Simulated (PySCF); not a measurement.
# RbCl (SMILES [Cl][Rb]): SCS-MP2/def2-TZVPP (core potential)

What is the energy change on altering one bond length of RbCl at SCS-MP2/def2-TZVPP (core potential)? Input form: a Python script.

The results are computed with PySCF 2.14.0.

7 further runs of the same task are left out: 2 that didn't finish, 5 set aside as unsound or not needed. Runs told in other sessions of the task aren't counted.

### 1 Starting point

RbCl has 2 atoms, charge 0, and is taken as a singlet. As SMILES, `[Cl][Rb]`. The shape comes from GFN2-xTB, which is rough for such elements, and wasn't checked as a minimum.

Bond lengths: Cl1–Rb2 2.715 Å.

### 2 A single-point energy at SCS-MP2/def2-TZVPP (core potential)

input.py reads:

```python
from pyscf import gto, scf, mp

mol = gto.M(
    atom='''
Cl     0.000000     0.000000     0.000000
Rb     0.000000     0.000000     5.130266
''',
    charge=0,
    max_memory=1860,
    spin=0,
    ecp={'Rb': 'def2-svp'},
    verbose=4,
    unit='bohr',
    basis='def2-tzvpp',
)

myscf = scf.RHF(mol)
myscf.conv_tol = 1e-10
myscf.kernel()
if not myscf.converged:
    myscf = myscf.newton().run(myscf.mo_coeff, myscf.mo_occ)

pt = mp.MP2(myscf, frozen=5).run()
etot = myscf.e_tot + 1.2 * pt.e_corr_os + pt.e_corr_ss / 3
print('Final energy', etot)
```

Run with:

```
$ OMP_NUM_THREADS=1 python input.py
```

Output:

```text
PySCF version 2.14.0

[INPUT] num. atoms = 2
[INPUT] num. electrons = 26
[INPUT] charge = 0
[INPUT] spin (= nelec alpha-beta = 2S) = 0
[INPUT] symmetry False subgroup None
[INPUT] Mole.unit = bohr
[INPUT] Symbol           X                Y                Z      unit          X                Y                Z       unit  Magmom
[INPUT]  1 Cl     0.000000000000   0.000000000000   0.000000000000 AA    0.000000000000   0.000000000000   0.000000000000 Bohr   0.0
[INPUT]  2 Rb     0.000000000000   0.000000000000   2.714819853158 AA    0.000000000000   0.000000000000   5.130266000000 Bohr   0.0

nuclear repulsion = 29.8230150249519
number of shells = 28
number of NR pGTOs = 113
number of NR cGTOs = 82
basis = def2-tzvpp
ecp = {'Rb': 'def2-svp'}

******** <class 'pyscf.scf.hf.RHF'> ********
method = RHF
initial guess = minao
damping factor = 0
level_shift factor = 0
DIIS = <class 'pyscf.scf.diis.CDIIS'>
diis_start_cycle = 1
diis_space = 8
diis_damp = 0
SCF conv_tol = 1e-10
SCF conv_tol_grad = None
SCF max_cycles = 50
direct_scf = True
direct_scf_tol = 1e-13
Set gradient conv threshold to 1e-05
Initial guess from minao.
init E= -480.373855190092
  HOMO = -0.545173366527633  LUMO = -0.136458919002365  gap/eV = 11.12169
cycle= 1 E= -483.347840634974  delta_E= -2.97  |g|= 0.455  |ddm|= 2.31
  HOMO = -0.254985080189108  LUMO = -0.0127950054174393  gap/eV = 6.59033
cycle= 2 E= -483.387282879621  delta_E= -0.0394  |g|= 0.155  |ddm|= 0.621
  HOMO = -0.337634693179821  LUMO = -0.0100868013330912  gap/eV = 8.91303
cycle= 3 E= -483.391442025329  delta_E= -0.00416  |g|= 0.0254  |ddm|= 0.154
  HOMO = -0.334246213463154  LUMO = -0.00968737664832405  gap/eV = 8.83170
cycle= 4 E= -483.391533778201  delta_E= -9.18e-05  |g|= 0.00256  |ddm|= 0.0201
  HOMO = -0.333647419813175  LUMO = -0.00961846347687171  gap/eV = 8.81728
cycle= 5 E= -483.391538371435  delta_E= -4.59e-06  |g|= 0.000754  |ddm|= 0.00562
  HOMO = -0.333735861543111  LUMO = -0.00959587332735487  gap/eV = 8.82030
cycle= 6 E= -483.391538933752  delta_E= -5.62e-07  |g|= 0.000211  |ddm|= 0.0024
  HOMO = -0.333723244121654  LUMO = -0.0095966600181714  gap/eV = 8.81993
cycle= 7 E= -483.3915389669  delta_E= -3.31e-08  |g|= 6.4e-05  |ddm|= 0.000547
  HOMO = -0.333702960590823  LUMO = -0.00960082537889273  gap/eV = 8.81927
cycle= 8 E= -483.391538970902  delta_E= -4e-09  |g|= 9.5e-06  |ddm|= 0.000262
  HOMO = -0.333704302132791  LUMO = -0.00960113149353261  gap/eV = 8.81930
cycle= 9 E= -483.391538970952  delta_E= -5.01e-11  |g|= 1.57e-06  |ddm|= 2.81e-05
  HOMO = -0.333704320459316  LUMO = -0.00960118081222335  gap/eV = 8.81930
Extra cycle  E= -483.391538970956  delta_E= -3.52e-12  |g|= 5.33e-07  |ddm|= 2.73e-06
converged SCF energy = -483.391538970956

******** <class 'pyscf.mp.mp2.RMP2'> ********
nocc = 8, nmo = 77
frozen orbitals 5
E(RMP2) = -483.684992723222  E_corr = -0.293453752265829
E(SCS-RMP2) = -483.679048942432  E_corr = -0.287509971476366
E_corr(same-spin) = -0.0745783052799559
E_corr(oppo-spin) = -0.218875446985873
Final energy -483.6790489424323
```

Run time: 1.5 s. Hardware: 1 thread of Arm Neoverse V1, shared host; peak memory 0.17 GiB.

### 3 The distorted shape

calc.py reads:

```python
from pyscf import gto, mp

mol = gto.Mole()
mol.atom = '''
Cl   0.000000   0.000000  -3.257780
Rb   0.000000   0.000000   2.714820
'''
mol.charge = 0
mol.spin = 0
mol.basis = 'def2-tzvpp'
mol.max_memory = 1860
mol.verbose = 4
mol.ecp = {'Rb': 'def2-svp'}
mol.build()

mf = mol.RHF()
mf.conv_tol = 1e-10
mf.kernel()
if not mf.converged:
    mf = mf.newton().run(mf.mo_coeff, mf.mo_occ)

pt = mp.MP2(mf, frozen=5).run()
e_tot = mf.e_tot + 1.2 * pt.e_corr_os + pt.e_corr_ss / 3
print('E = %.10f Eh' % e_tot)
```

Run with:

```
$ OMP_NUM_THREADS=1 python calc.py
```

Output:

```text
PySCF version 2.14.0

[INPUT] num. atoms = 2
[INPUT] num. electrons = 26
[INPUT] charge = 0
[INPUT] spin (= nelec alpha-beta = 2S) = 0
[INPUT] symmetry False subgroup None
[INPUT] Mole.unit = angstrom
[INPUT] Symbol           X                Y                Z      unit          X                Y                Z       unit  Magmom
[INPUT]  1 Cl     0.000000000000   0.000000000000  -3.257780000000 AA    0.000000000000   0.000000000000  -6.156311974086 Bohr   0.0
[INPUT]  2 Rb     0.000000000000   0.000000000000   2.714820000000 AA    0.000000000000   0.000000000000   5.130266277492 Bohr   0.0

nuclear repulsion = 13.5559242659411
number of shells = 28
number of NR pGTOs = 113
number of NR cGTOs = 82
basis = def2-tzvpp
ecp = {'Rb': 'def2-svp'}

******** <class 'pyscf.scf.hf.RHF'> ********
method = RHF
initial guess = minao
damping factor = 0
level_shift factor = 0
DIIS = <class 'pyscf.scf.diis.CDIIS'>
diis_start_cycle = 1
diis_space = 8
diis_damp = 0
SCF conv_tol = 1e-10
SCF conv_tol_grad = None
SCF max_cycles = 50
direct_scf = True
direct_scf_tol = 1e-13
Set gradient conv threshold to 1e-05
[... 1 set-up line as earlier in the session ...]
init E= -480.243632517419
  HOMO = -0.473263295872781  LUMO = -0.152641570727461  gap/eV = 8.72456
cycle= 1 E= -483.266135852033  delta_E= -3.02  |g|= 0.454  |ddm|= 2.26
  HOMO = -0.147811819317245  LUMO = -0.0592410204015792  gap/eV = 2.41013
cycle= 2 E= -483.306335420659  delta_E= -0.0402  |g|= 0.166  |ddm|= 0.674
  HOMO = -0.229773649316779  LUMO = -0.0587040683925579  gap/eV = 4.65504
cycle= 3 E= -483.310876408654  delta_E= -0.00454  |g|= 0.0225  |ddm|= 0.153
  HOMO = -0.228092077620384  LUMO = -0.0586863963812831  gap/eV = 4.60976
cycle= 4 E= -483.310952267282  delta_E= -7.59e-05  |g|= 0.00224  |ddm|= 0.0177
  HOMO = -0.228096549487952  LUMO = -0.0585668108630699  gap/eV = 4.61314
cycle= 5 E= -483.310960280686  delta_E= -8.01e-06  |g|= 0.0011  |ddm|= 0.0061
  HOMO = -0.228467547852373  LUMO = -0.0584680008231402  gap/eV = 4.62592
cycle= 6 E= -483.310962618778  delta_E= -2.34e-06  |g|= 0.00019  |ddm|= 0.00473
  HOMO = -0.228422932762653  LUMO = -0.0584542130855894  gap/eV = 4.62508
cycle= 7 E= -483.310962708089  delta_E= -8.93e-08  |g|= 4.69e-05  |ddm|= 0.000927
  HOMO = -0.228417636099342  LUMO = -0.0584522163451098  gap/eV = 4.62499
cycle= 8 E= -483.31096271336  delta_E= -5.27e-09  |g|= 1.45e-05  |ddm|= 0.000242
  HOMO = -0.228416679355535  LUMO = -0.0584520858369828  gap/eV = 4.62497
cycle= 9 E= -483.310962713765  delta_E= -4.05e-10  |g|= 2.11e-06  |ddm|= 8.7e-05
  HOMO = -0.228416541019454  LUMO = -0.0584520734108338  gap/eV = 4.62497
cycle= 10 E= -483.310962713779  delta_E= -1.31e-11  |g|= 4.74e-07  |ddm|= 1.89e-05
  HOMO = -0.228416585686049  LUMO = -0.0584520512018543  gap/eV = 4.62497
Extra cycle  E= -483.310962713779  delta_E= -1.14e-13  |g|= 1.86e-07  |ddm|= 3.05e-06
converged SCF energy = -483.310962713779

******** <class 'pyscf.mp.mp2.RMP2'> ********
nocc = 8, nmo = 77
frozen orbitals 5
E(RMP2) = -483.595543323326  E_corr = -0.284580609547228
E(SCS-RMP2) = -483.591100961605  E_corr = -0.280138247826729
E_corr(same-spin) = -0.0707982503422446
E_corr(oppo-spin) = -0.213782359204984
E = -483.5911009616 Eh
```

It took 1.6 s on 1 thread of Arm Neoverse V1, shared host; peak memory 0.18 GiB.

### 4 Summary of results

Level: SCS-MP2/def2-TZVPP (core potential), 5 core orbitals frozen.

```
                                                           quantity          value
                                          first shape: total energy  -483.67905 Eh
                  first shape: dipole moment (Hartree–Fock density)        10.68 D
                   first shape: HOMO energy (Hartree–Fock orbitals)       -9.08 eV
                   first shape: LUMO energy (Hartree–Fock orbitals)       -0.26 eV
                 first shape: HOMO–LUMO gap (Hartree–Fock orbitals)        8.82 eV
           first shape: correlation energy (5 core orbitals frozen)     -287.5 mEh
                                      distorted shape: total energy  -483.59110 Eh
              distorted shape: dipole moment (Hartree–Fock density)        27.71 D
               distorted shape: HOMO energy (Hartree–Fock orbitals)       -6.22 eV
               distorted shape: LUMO energy (Hartree–Fock orbitals)       -1.59 eV
             distorted shape: HOMO–LUMO gap (Hartree–Fock orbitals)        4.62 eV
       distorted shape: correlation energy (5 core orbitals frozen)     -280.1 mEh
energy change with the Cl1–Rb2 bond stretched from 2.715 to 5.973 Å       2.393 eV
```

What this shows: With the Cl1–Rb2 bond stretched from 2.715 to 5.973 Å the energy rises by 2.39 eV (55 kcal/mol). The first shape isn't relaxed at this level, so the change isn't measured from a minimum.
